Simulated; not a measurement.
# KTeO4: the cost of one run

Program: an electronic-structure code. Level of theory: DFT PBE, scalar-relativistic, plane waves, PAW. These are calculated values, not measurements.

1 further run of the same task is left out (it didn't finish).

### 1 The structure to begin with

Symmetry: I4_1/a, No. 88, tetragonal system. Conventional cell: a = 5.734 Å, b = 5.734 Å, c = 12.438 Å, α = 90.00°, β = 90.00°, γ = 90.00°. K (site symmetry -4) is surrounded by 8 O at 2.67 to 2.71 Å. Te (site symmetry -4) has 4 O at 1.95 Å in its first shell of neighbours. O (site symmetry 1) is surrounded by 1 Te at 1.95 Å and 2 K at 2.67 to 2.71 Å.

As a file:

```xyz
12
Lattice="-2.8668 2.8668 6.2191 2.8668 -2.8668 6.2191 2.8668 2.8668 -6.2191" Properties=species:S:1:pos:R:3 pbc="T T T"
K     2.8668    0.0000    3.1095
K     0.0000    0.0000    6.2191
Te    0.0000    2.8668    3.1095
Te    0.0000    0.0000    0.0000
O     0.8641    1.4827    4.1743
O     1.3841    0.8641    1.0647
O     2.0027    1.3841   -2.0448
O     1.4827    2.0027    7.2838
O     2.0027   -1.4827    5.1544
O     1.4827   -0.8641    8.2639
O     0.8641    4.3495   -1.0647
O     1.3841    3.7308    2.0448
```

(A quick probe on a coarse mesh, which set the mesh and smearing, is not shown.)

### 3 Coarse relaxation

input.yaml

```yaml
crystal:
  lattice:
    - [-2.8667965079, 2.8667965079, 6.2190931434]
    - [2.8667965079, -2.8667965079, 6.2190931434]
    - [2.8667965079, 2.8667965079, -6.2190931434]
  atoms:
    - { symbol: K, position: [0.25, 0.75, 0.5] }
    - { symbol: K, position: [0.5, 0.5, 0.0] }
    - { symbol: Te, position: [0.75, 0.25, 0.5] }
    - { symbol: Te, position: [0.0, 0.0, 0.0] }
    - { symbol: O, position: [0.5942, 0.4863, 0.4093] }
    - { symbol: O, position: [0.2363, 0.327, 0.3921] }
    - { symbol: O, position: [0.077, 0.1849, 0.5907] }
    - { symbol: O, position: [0.9349, 0.8442, 0.6079] }
    - { symbol: O, position: [0.1558, 0.7637, 0.0907] }
    - { symbol: O, position: [0.5137, 0.923, 0.1079] }
    - { symbol: O, position: [0.673, 0.0651, 0.9093] }
    - { symbol: O, position: [0.8151, 0.4058, 0.8921] }
basis:
  ecutwfc: 420
kpoints:
  mp_grid: { grid: [4, 4, 4] }
hamiltonian:
  xc: pbe
scf:
  occupations: { method: gaussian, width: 0.1 }
  lower_state_search: "off"
output:
  forces: true
  stress: true
  eigenvalues: true
relax:
  adjacent_minimum: "off"
  f_tol: 0.04
  max_steps: 70
  cell: { stress_tol: 0.4 }
```

The run is started by

```console
> dft run input.yaml --threads 1 --pin off --max-ram 2560MiB --backend cpu --events-out ev --progress --plain --runs-dir out
```

What time and memory should one allow on 1 thread of Arm Neoverse V2, shared host?

About 98 s, with a peak of 0.54 GiB.
